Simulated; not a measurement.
# Zr2C: further runs on a relaxed guess

Aim: for this structure of Zr2C, compute bands, density of states and charges, tighten the relaxation, test it by its phonons and repeat the electronic structure at other levels of theory.

Method: DFT PBE, scalar-relativistic, plane waves, PAW, unless a step names another level.

### 1 Starting point

The structure is trigonal, space group R-3m (No. 166). Conventional cell: a = 3.335 Å, b = 3.335 Å, c = 16.149 Å, α = 90.00°, β = 90.00°, γ = 120.00°. Zr (site symmetry 3m) is surrounded by 3 C at 2.30 Å. Around C (site symmetry -3m) lie 6 Zr at 2.30 Å.

Coordinates:

```
CELL_PARAMETERS angstrom
1.66773 0.96287 5.38287
-1.66773 0.96287 5.38287
0.00000 -1.92573 5.38287
ATOMIC_POSITIONS crystal
Zr 0.25557 0.25557 0.25557
Zr 0.74443 0.74443 0.74443
C 0.00000 0.00000 0.00000
```

It is the end of an earlier relaxation with the same method, from a generated guess; it needn't be the stable form of this composition. At a tolerance of 0.05 Å it has space group R-3m (No. 166); it has 17.29 Å³/atom, an uncorrected energy of -0.64 eV/atom over the elements.

### 2 Static run: bands, density of states and charges

input.yaml reads:

```yaml
crystal:
  lattice:
    - [1.6677326798, 0.9628659116, 5.3828681]
    - [-1.6677326798, 0.9628659116, 5.3828681]
    - [0.0, -1.9257318233, 5.3828681]
  atoms:
    - { symbol: Zr, position: [0.255569, 0.255569, 0.255569] }
    - { symbol: Zr, position: [0.744431, 0.744431, 0.744431] }
    - { symbol: C, position: [0.0, 0.0, 0.0] }
basis:
  ecutwfc: 420
kpoints:
  mp_grid: { grid: [18, 18, 18] }
  band_path:
    path:
      - [[0.0, 0.0, 0.0], [0.5, 0.5, 0.5], [0.81200225, 0.18799775, 0.5]]
      - [[0.5, -0.18799775, 0.18799775], [0.5, 0.0, 0.0], [0.0, 0.0, 0.0], [0.34399887, -0.34399887, 0.0]]
      - [[0.65600113, 0.0, 0.34399887], [0.5, 0.0, 0.5], [0.0, 0.0, 0.0]]
    npoints: 14
hamiltonian:
  xc: pbe
scf:
  occupations: { method: gaussian, width: 0.1 }
  n_extra_bands: 7
output:
  forces: true
  stress: true
  eigenvalues: true
  populations: true
  dos: { projected: true, de: 0.02, nscf_kmesh: { grid: [22, 22, 22] } }
  bader: true
  write_density: true
  write_potential: true
  elf: true
  volumetric_format: npy
```

Started as:

```bash
$ dft run input.yaml --threads 1 --pin off --max-ram 3072MiB --backend cpu --events-out ev --progress --plain --runs-dir out
```

Log:

```text
Warning: RAYON_NUM_THREADS=1 ignored (pool sized by the plan → 1); use --threads N
basis.fft_grid_basis auto: the FFT boxes are laid along the combinations [[1, -1, 0], [0, 1, 0], [0, -1, 1]] of the cell's own vectors, 3.335, 5.717 and 3.335 Å long. The dense box has 24×40×24 points. Along the cell's own vectors, as sized, it would have 40×40×40, 2.78 times as many. Of the 12 symmetry operations that the crystal satisfies within crystal.symmetry.tolerance (time reversal apart; of a slab, those that keep its plane) the dense box along the cell's own vectors carries 12, and the one as laid loses 8 of those. basis.fft_grid_basis: typed keeps the cell's own vectors: state it where this run's energies or levels are differenced outside the engine with another run's, or held beside a run that keeps those vectors. Those combinations have planes normal to reciprocal vector 3, as the cell's own vectors have. Each planar average written beside output.write_density, output.write_potential has a row for each plane of the box: 24. The volumetric files lie along those combinations, not along the cell's own vectors: a cube or XSF file states them, and fields.json those of NumPy files.
scf.n_extra_bands = 7 over 14 filled bands (N_el = 28.0): the run solves 21 bands
Engine: dft, aarch64-unknown-linux-gnu
Pseudopotentials: kind: paw
Pseudopotential: Zr, paw, valence charge 12, recommended cutoff 420 eV (normal), Zr.paw
Pseudopotential: C, paw, valence charge 4, recommended cutoff 420 eV (normal), C.paw
Functional definition: PBE
  parameter kappa = 0.804
  parameter beta = 0.06672455060314922
  exchange = pbe_x(kappa = kappa, mu = beta*pi^2/3)
  correlation = pbe_c(beta = beta)
Crystal: 3 atoms, lattice volume = 51.863 Å³
Basis set: ecut = 420 eV, 1031 PW (Γ), FFT grids on a1−a2, a2, −a2+a3, exchange–correlation on 48×80×48 points (8 copies of the dense FFT grid, shifted against one another)
Bands: 21, of which v1, the nominal top of the filled ones, is band 14 counted from 1 (13 counted from 0)
Symmetry: 12 space group operations
Space group: R-3m (ITA 166), of the structure as read, at distance tolerance 3.7e-5 Å
k-points: 580 of 5832
Non-local potential: Zr, projectors of the file, l = 0: 3, l = 1: 2, l = 2: 2, l = 3: 2
Non-local potential: C, projectors of the file, l = 0: 2, l = 1: 2, l = 2: 1
PAW form: soft (Blöchl's): semilocal exchange-correlation on the pseudo side does not see the compensation charge
PAW one-centre angular grid: Zr, 590 points (default); XC on 64 Gauss nodes
PAW one-centre angular grid: C, 110 points (default); XC on 64 Gauss nodes
Initial density: superposition of atomic densities (neutral atoms: chi_scale 0, normalization atom), corrected by the library's trained network
Initial wavefunctions: pseudopotential atomic-orbital guess
Functional: x = pbe(κ = 0.804, μ = 0.2195149727645171), c = pbe(β = 0.06672455060314922)
SCF iter   1: F=—  HF=-8620.545771 eV  |F-HF|=—  |Δ(HF+E_count)|=         —  Δρ=6.40e-3  dr2=2.97e-2  ethr=1.77e-3  ⟨swp⟩=5.0  Hψ=47755  notcnv=0
preconditioner: auto → Kerker (q_TF=auto, 2.462 Å⁻¹)  [metal: Δε(μ)=0.002 eV  Ē_g=6.919 eV  σ=0.100 eV  W_gap=0.01  n_scr=16 (ndim 8)  ℏωp=17.9 eV  f_vac=0.000  D(μ)=1.56/eV (n_scr^D=14)]
SCF iter   2: F=—  HF=-8620.540478 eV  |F-HF|=—  |Δ(HF+E_count)|=   5.29e-3  Δρ=3.84e-3  dr2=1.33e-2  ethr=1.06e-4  ⟨swp⟩=1.0  Hψ=16820  notcnv=0
SCF iter   3: F=—  HF=-8620.537325 eV  |F-HF|=—  |Δ(HF+E_count)|=   3.15e-3  Δρ=7.26e-4  dr2=4.85e-4  ethr=4.76e-5  ⟨swp⟩=2.2  Hψ=13661  notcnv=0
SCF iter   4: F=—  HF=-8620.537246 eV  |F-HF|=—  |Δ(HF+E_count)|=   7.83e-5  Δρ=2.80e-4  dr2=3.71e-5  ethr=1.73e-6  ⟨swp⟩=2.0  Hψ=14351  notcnv=0
SCF iter   5: F=—  HF=-8620.537237 eV  |F-HF|=—  |Δ(HF+E_count)|=   8.76e-6  Δρ=6.45e-5  dr2=3.46e-6  ethr=1.32e-7  ⟨swp⟩=2.0  Hψ=13836  notcnv=0
SCF iter   6: F=—  HF=-8620.537237 eV  |F-HF|=—  |Δ(HF+E_count)|=   1.30e-7  Δρ=2.05e-5  dr2=2.28e-7  ethr=1.24e-8  ⟨swp⟩=2.6  Hψ=14915  notcnv=0
SCF iter   7: F=-8620.537237 eV  HF=-8620.537237 eV  |F-HF|=4.82e-9  |Δ(HF+E_count)|=   2.02e-9  Δρ=3.23e-6  dr2=1.02e-8  ethr=3.57e-10  ⟨swp⟩=11.3  Hψ=70531  notcnv=0
SCF 1 converged in 7 iterations: F = -8620.537237 eV  dr2 = 1.02e-8
NSCF: frozen V_eff on 101 k-points
NSCF: frozen V_eff on 1024 k-points
SCF converged after 7 iterations
Free energy (F): -8620.537237 eV
Harris-Foulkes:  -8620.537237 eV  (|F-HF|=4.82e-9)
Internal energy: -8620.529117 eV  (E = F + TS)
E sigma→0 (E₀):  -8620.533177 eV
Entropy (-TS):   -0.008120 eV (-2.707 meV/atom)
Fermi energy:    13.663395 eV
--- Per-component energies (eV) ---
  E_band       = -173.419745
  E_kinetic    = 755.141713
  E_local      = -1409.904059  (includes V_loc(G=0)·N_el)
  E_nonlocal   = 184.471302
  E_hartree    = 452.998094
  E_xc         = -372.735396
  E_vxc        = -443.218991  (∫ρ·V_xc dr)
  E_paw        = -6006.089915  (= ΣΔE_a)
  E_vpaw       = -165.904538  (= ΣTr[D̂ρ^β])
  E_aug_tail   = 0.000058  (compensation charges beyond the density's cutoff)
  E_ewald      = -2224.410913
  E_smearing   = -0.008120  (= −TS)
  E_closure    = 0.000000  (closes the sum)
  Σ components = -8620.537237   (vs F -8620.537237, Δ=0.00e0)
--- Forces (eV/Å), atoms counted from 1 ---
  atom   1  Zr     0.00000000    -0.00000000     0.00127203
  atom   2  Zr     0.00000000     0.00000000    -0.00127203
  atom   3  C      0.00000000     0.00000000     0.00000000
  max |Σ_I F_I| component: 4.63e-18 eV/Å
--- Stress (GPa, compression-positive) ---
       -0.004884       0.000000       0.000000
        0.000000      -0.004884       0.000000
        0.000000       0.000000      -0.009450
  P = ⅓ Tr σ = -0.0064 GPa (-0.064 kbar)
--- Band table (eV; the first three rows and the last of 580) ---
  k-point 0: bands = ["-34.9050", "-34.7881", "-13.4381", "-12.6733", "-12.6733", "-12.5956", "-12.5716", "-12.5716", "3.1129", "8.9237", "10.9581", "10.9581", "11.6052", "14.4387", "14.4387", "14.7851", "16.4784", "16.4784", "17.6023", "17.7580", "17.7580"]
  k-point 1: bands = ["-34.9023", "-34.7871", "-13.4301", "-12.6926", "-12.6778", "-12.5974", "-12.5895", "-12.5751", "3.1483", "8.9907", "10.7132", "10.9771", "11.8339", "14.3468", "14.4848", "14.8162", "16.1526", "16.4713", "17.6533", "17.7848", "17.9214"]
  k-point 2: bands = ["-34.8944", "-34.7844", "-13.4069", "-12.7460", "-12.6907", "-12.6409", "-12.6046", "-12.5855", "3.2470", "9.1835", "10.3363", "11.0281", "12.1467", "14.0944", "14.6190", "14.9161", "15.5847", "16.4845", "17.5044", "17.8284", "18.4119"]
  k-point 579: bands = ["-34.8777", "-34.8160", "-13.2086", "-12.8489", "-12.6457", "-12.6457", "-12.5998", "-12.5998", "3.3452", "8.4941", "11.0777", "11.0777", "12.5612", "13.6792", "14.8047", "14.8047", "16.2682", "16.2682", "16.5660", "16.5660", "17.6217"]
--- Löwdin populations: 3 sites ---
  site symbol       q [e]
     0     Zr     11.5550
     1     Zr     11.5550
     2      C      4.7260
  spilling = 0.005856 (of n_electrons = 28.000000)
--- Bader charges: 3 sites ---
  site symbol  charge [e]  shift [e]
     0     Zr      1.0824     0.0007
     1     Zr      1.0824     0.0007
     2      C     -2.1648     0.0014
  estimated error of the sums over rays = 4.7e-4 e
```

It took 1.8 min on 1 thread of Arm Neoverse V1, shared host; peak memory 0.96 GiB.

Site by site:

```
atom  Löwdin electrons  Bader charge (e)  Bader volume (Å³)
 Zr1             11.55             +1.08               18.6
 Zr2             11.55             +1.08               18.6
  C3              4.73             -2.16               14.7
```

The Löwdin counts miss 0.16 of the 28 electrons, which the atomic orbitals do not span, so they are no charges.

From bands.tsv, the levels nearest the Fermi level at the path's corners, in eV from the Fermi level:

```tsv
point	band 11	band 12	band 13	band 14	band 15	band 16	band 17	band 18
Γ	-2.71	-2.71	-2.06	0.78	0.78	1.12	2.81	2.81
T	-2.59	-2.59	-1.10	0.02	1.14	1.14	2.60	2.60
H2	-3.57	-2.56	-0.81	-0.54	0.49	1.41	2.65	3.72
H0	-3.57	-2.56	-0.81	-0.54	0.49	1.41	2.65	3.72
L	-2.87	-2.43	-1.44	-0.80	0.21	2.60	2.81	4.25
Γ	-2.71	-2.71	-2.06	0.78	0.78	1.12	2.81	2.81
S0	-3.57	-2.53	-0.92	-0.43	0.49	1.28	2.72	3.87
S2	-3.57	-2.53	-0.92	-0.43	0.49	1.28	2.72	3.87
F	-2.63	-2.61	-1.95	-0.64	1.08	3.45	3.63	4.38
Γ	-2.71	-2.71	-2.06	0.78	0.78	1.12	2.81	2.81
```

Counts of states by energy window (eV from the Fermi level), total and by projection:

```
from  to  total  Zr 5s  Zr 4d  C 2p
  -8  -7   0.00   0.00   0.00  0.00
  -7  -6   0.00   0.00   0.00  0.00
  -6  -5   0.01   0.01   0.00  0.00
  -5  -4   1.30   0.24   0.47  0.52
  -4  -3   1.94   0.19   0.75  0.91
  -3  -2   2.74   0.03   1.15  1.49
  -2  -1   1.74   0.28   1.21  0.14
  -1   0   2.23   0.17   1.79  0.12
   0   1   2.08   0.09   1.75  0.13
   1   2   1.68   0.03   1.53  0.07
   2   3   1.93   0.03   1.69  0.14
```

The solved bands begin to run out at 3.9 eV, so nothing above is shown.

Below -8 eV lie 18 or so more states.

Axes a, b and c in the maps are those of this run's conventional cell (a, b, c = 3.335, 3.335, 16.149 Å).

Density in a lattice plane of the grid's cell (edges 3.34 and 16.15 Å, at 0.000 of the third edge), which holds Zr and C.

Values in e/Å³, 12 rows by 6 columns:
```
0.22 0.20 0.33 0.65 0.34 0.20
0.14 0.13 0.12 0.12 0.12 0.13
3.07 3.21 0.36 0.16 0.36 3.21
0.23 0.23 0.35 0.49 0.35 0.23
0.12 0.14 0.34 0.65 0.34 0.14
0.11 0.12 0.12 0.12 0.12 0.12
0.12 0.14 0.34 0.65 0.34 0.14
0.23 0.23 0.35 0.49 0.35 0.23
3.07 3.21 0.36 0.16 0.36 3.21
0.14 0.13 0.12 0.12 0.12 0.13
0.22 0.20 0.34 0.65 0.33 0.20
1.65 1.26 0.36 0.20 0.36 1.26
```
Columns run along the first of these edges and rows up along the second, over one cell in 6 and 12 even steps from the bottom left corner. Atoms in the plane (fractional): Zr at (1.00, 0.26), Zr at (1.00, 0.74), C at (0.00, 0.00).

ELF in the same plane.

Values, 12 rows by 6 columns:
```
0.53 0.27 0.18 0.43 0.18 0.27
0.16 0.22 0.39 0.45 0.39 0.22
0.08 0.78 0.20 0.23 0.21 0.78
0.12 0.19 0.55 0.69 0.55 0.19
0.36 0.16 0.17 0.36 0.17 0.16
0.83 0.71 0.41 0.26 0.41 0.71
0.36 0.16 0.17 0.36 0.17 0.16
0.12 0.19 0.55 0.69 0.55 0.19
0.08 0.78 0.21 0.23 0.20 0.78
0.16 0.22 0.39 0.45 0.39 0.22
0.53 0.27 0.18 0.43 0.18 0.27
0.01 0.71 0.57 0.18 0.57 0.71
```
Columns run along the first of these edges and rows up along the second, over one cell in 6 and 12 even steps from the bottom left corner. Atoms in the plane (fractional): Zr at (1.00, 0.26), Zr at (1.00, 0.74), C at (0.00, 0.00).

Both are smooth fields of the valence electrons: close to the nuclei they are not physical.

Maxima of ELF outside the ion cores: 0.83 between the atoms, 2.4 Å from Zr; 0.81 in the shell around C, 0.7 Å from C; 0.80 beside C, off the lines to its neighbours, 0.8 Å from C.

### 3 Variant: ecutrho_ratio 9

input.yaml reads:

```yaml
crystal:
  lattice:
    - [1.6677326798, 0.9628659116, 5.3828681]
    - [-1.6677326798, 0.9628659116, 5.3828681]
    - [0.0, -1.9257318233, 5.3828681]
  atoms:
    - { symbol: Zr, position: [0.255569, 0.255569, 0.255569] }
    - { symbol: Zr, position: [0.744431, 0.744431, 0.744431] }
    - { symbol: C, position: [0.0, 0.0, 0.0] }
basis:
  ecutwfc: 420
  ecutrho_ratio: 9
kpoints:
  mp_grid: { grid: [18, 18, 18] }
hamiltonian:
  xc: pbe
scf:
  occupations: { method: gaussian, width: 0.1 }
output:
  forces: true
  eigenvalues: true
  stress: true
```

Started as:

```bash
$ dft run input.yaml --threads 1 --pin off --max-ram 3072MiB --backend cpu --events-out ev --progress --plain --runs-dir out
```

Log, shortened:

```text
Warning: RAYON_NUM_THREADS=1 ignored (pool sized by the plan → 1); use --threads N
[...]
[... 4 set-up lines as earlier in the session ...]
[...]
Crystal: 3 atoms, lattice volume = 51.863 Å³
[...]
  atom   3  C      0.00000000     0.00000000     0.00000000
[...]
--- Stress (GPa, compression-positive) ---
       -0.004855      -0.000000      -0.000000
        0.000000      -0.004855       0.000000
        0.000000       0.000000      -0.009410
  P = ⅓ Tr σ = -0.0064 GPa (-0.064 kbar)
--- Band table (eV; the first three rows and the last of 580) ---
  k-point 0: bands = ["-34.9050", "-34.7881", "-13.4381", "-12.6733", "-12.6733", "-12.5956", "-12.5716", "-12.5716", "3.1129", "8.9238", "10.9581", "10.9581", "11.6052", "14.4387", "14.4387", "14.7851", "16.4784", "16.4784"]
[...]
```

It took 35 s on 1 thread of Arm Neoverse V1, shared host; peak memory 0.73 GiB.

```
    run     ending  energy change  pressure (GPa)  gap (eV)  force (eV/Å)  cycles     time
 step 2  converged              0             0.0      0.00          0.00       7  1.8 min
variant  converged   0.0 meV/atom             0.0      0.00          0.00       7     35 s
```

Changing the numerical grids leaves the energy as it was (0.0 meV/atom).

[end of part 1 of 3]
